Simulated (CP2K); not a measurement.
**C2H2N2Si (Si(CN)2H2) at GFN2-xTB**

What is the energy change on altering one bond length of C2H2N2Si (Si(CN)2H2) at GFN2-xTB? 

The calculation is run with CP2K 2026.2.

1 further run of the same task is left out (set aside as unsound or not needed).

## (1) The system as given

The species is C2H2N2Si (7 atoms), meant as a singlet with charge 0. As SMILES, `[H][Si]([H])(C#N)C#N`. The shape is that of a GFN2-xTB optimisation.

Bond lengths: Si1–C2 1.868 Å, C2–N3 1.145 Å, Si1–C4 1.867 Å, C4–N5 1.145 Å, Si1–H6 1.461 Å, Si1–H7 1.461 Å. Angles: Si1–C2–N3 179.1°, C2–Si1–C4 103.5°, Si1–C4–N5 179.1°, C2–Si1–H6 108.9°, C2–Si1–H7 109.0°, C4–Si1–H6 109.0°, C4–Si1–H7 109.0°, H6–Si1–H7 116.7°.

## (2) The energy at GFN2-xTB

Input file calc.inp:

```
&global
    project_name calc
    run_type ENERGY
    print_level MEDIUM
&end global
&force_eval
    method QS
    &dft
        &qs
            method XTB
            eps_default 1.0E-10
            &xtb
                gfn_type TBLITE
                &tblite
                    method GFN2
                &end tblite
                check_atomic_charges F
            &end xtb
        &end qs
        ! no periodic images
        &poisson
            periodic NONE
            poisson_solver ANALYTIC
        &end poisson
        &scf
            scf_guess ATOMIC
            eps_scf 1.0E-06
            max_scf 150
            added_mos 4
            &diagonalization
                algorithm STANDARD
            &end diagonalization
            &mixing
                method DIRECT_P_MIXING
                alpha 0.4
            &end mixing
            &smear ON
                method FERMI_DIRAC
                electronic_temperature [K] 300
            &end smear
        &end scf
        &print
            &moments
                periodic F
                reference COM
                max_moment 1
            &end moments
            &mo ON
                energies T
                occupation_numbers T
                ndigits 6
                &each
                    qs_scf 0
                &end each
                add_last NUMERIC
            &end mo
            &hirshfeld OFF
            &end hirshfeld
        &end print
    &end dft
    &subsys
        ! box in angstrom
        &cell
            abc 15.5 14.5 15.9
            periodic NONE
        &end cell
        &coord
            SCALED T
            Si   0.42801000   0.49891828   0.43298050
            C    0.43451645   0.49749759   0.55027044
            N    0.43739581   0.49672172   0.62219937
            C    0.54340871   0.49722103   0.39940755
            N    0.61385516   0.49640241   0.37780063
            H    0.38894032   0.58576034   0.40608176
            H    0.38614484   0.41423966   0.40444025
        &end coord
    &end subsys
&end force_eval
```

Started as:

```sh
$ OMP_NUM_THREADS=1 cp2k.psmp -i calc.inp > calc.out 2>&1
```

The program printed:

```text
CP2K| version string:                                       CP2K version 2026.2
[...]
 GLOBAL| Method name                                                        CP2K
[...]
 GLOBAL| Run type                                                         ENERGY
[...]
                             - Atoms:                                          7
[...]
                             - Spherical basis functions:                     27
[...]
 Number of electrons:                                                         24
[...]
  *** SCF run converged in    22 steps ***
[...]
  Fermi energy:                                                -0.31502744299132
[...]
 TB_DIPOLE| Moment [Debye]         -2.25852905       0.04977832      -1.59235288
 TB_DIPOLE| Derivative [a.u.]       0.00000000       0.00000000       0.00000000
[...]
 ENERGY| Total FORCE_EVAL ( QS ) energy [hartree]            -12.763004658290635
[...]
```

Run time: 0.3 s. Hardware: 1 thread of Arm Neoverse V1, shared host.

## (3) The distorted shape at the same level

Input file calc.inp:

```
&FORCE_EVAL
 METHOD Quickstep
 &DFT
  &QS
   METHOD XTB
   EPS_DEFAULT 1.0E-10
   &XTB
    GFN_TYPE TBLITE
    &TBLITE
     METHOD GFN2
    &END TBLITE
    CHECK_ATOMIC_CHARGES F
   &END XTB
  &END QS
  # cluster boundary conditions
  &POISSON
   PERIODIC NONE
   POISSON_SOLVER ANALYTIC
  &END POISSON
  &SCF
   SCF_GUESS ATOMIC
   EPS_SCF 1.0E-06
   MAX_SCF 150
   ADDED_MOS 4
   &DIAGONALIZATION
    ALGORITHM STANDARD
   &END DIAGONALIZATION
   &MIXING
    METHOD DIRECT_P_MIXING
    ALPHA 0.4
   &END MIXING
   &SMEAR ON
    METHOD FERMI_DIRAC
    ELECTRONIC_TEMPERATURE [K] 300
   &END SMEAR
  &END SCF
  # extra output
  &PRINT
   &MOMENTS
    PERIODIC F
    REFERENCE COM
    MAX_MOMENT 1
   &END MOMENTS
   &MO ON
    ENERGIES T
    OCCUPATION_NUMBERS T
    NDIGITS 6
    &EACH
     QS_SCF 0
    &END EACH
    ADD_LAST NUMERIC
   &END MO
   &HIRSHFELD OFF
   &END HIRSHFELD
  &END PRINT
 &END DFT
 # structure
 &SUBSYS
  # vacuum box
  &CELL
   ABC 15.5 14.5 15.8
   PERIODIC NONE
  &END CELL
  &COORD
   SCALED T
   Si   0.42801000   0.49891828   0.43617668
   C    0.43451645   0.49749759   0.55420896
   N    0.43710781   0.49679931   0.61935244
   C    0.54340871   0.49722103   0.40239123
   N    0.61385516   0.49640241   0.38064756
   H    0.38894032   0.58576034   0.40910769
   H    0.38614484   0.41423966   0.40745579
  &END COORD
 &END SUBSYS
&END FORCE_EVAL
&GLOBAL
 PROJECT calc
 RUN_TYPE ENERGY
 PRINT_LEVEL MEDIUM
&END GLOBAL
```

Started as:

```sh
$ OMP_NUM_THREADS=1 cp2k.psmp calc.inp > calc.out
```

The program printed:

```text
CP2K| version string:                                       CP2K version 2026.2
[...]
 GLOBAL| Method name                                                        CP2K
[...]
 GLOBAL| Run type                                                         ENERGY
[...]
                             - Atoms:                                          7
[...]
                             - Spherical basis functions:                     27
[...]
 Number of electrons:                                                         24
[...]
  *** SCF run converged in    21 steps ***
[...]
  Fermi energy:                                                -0.30642703833383
[...]
 TB_DIPOLE| Moment [Debye]         -2.26993689       0.04689264      -1.28264033
 TB_DIPOLE| Derivative [a.u.]       0.00000000       0.00000000       0.00000000
[...]
 ENERGY| Total FORCE_EVAL ( QS ) energy [hartree]            -12.722584405104291
[...]
```

It took 0.28 s on 1 thread of Arm Neoverse V1, shared host.

## (4) Outcome

Level: GFN2-xTB.

| quantity | value |
| --- | --- |
| first shape: total energy | -12.76300 Eh |
| first shape: dipole moment (from atomic charges alone) | 2.76 D |
| first shape: HOMO energy | -11.61 eV |
| first shape: LUMO energy | -7.66 eV |
| first shape: HOMO–LUMO gap | 3.95 eV |
| distorted shape: total energy | -12.72258 Eh |
| distorted shape: dipole moment (from atomic charges alone) | 2.61 D |
| distorted shape: HOMO energy | -11.38 eV |
| distorted shape: LUMO energy | -7.44 eV |
| distorted shape: HOMO–LUMO gap | 3.94 eV |
| energy change with the C2–N3 bond shortened from 1.145 to 1.030 Å | 1.100 eV |

**Reading.** With the C2–N3 bond shortened from 1.145 to 1.030 Å the energy rises by 1.10 eV (106 kJ/mol). The dipole (first shape) comes from point charges on the atoms alone, without atomic dipoles, so it is partial. The dipole (distorted shape) comes from point charges on the atoms alone, without atomic dipoles, so it is partial.
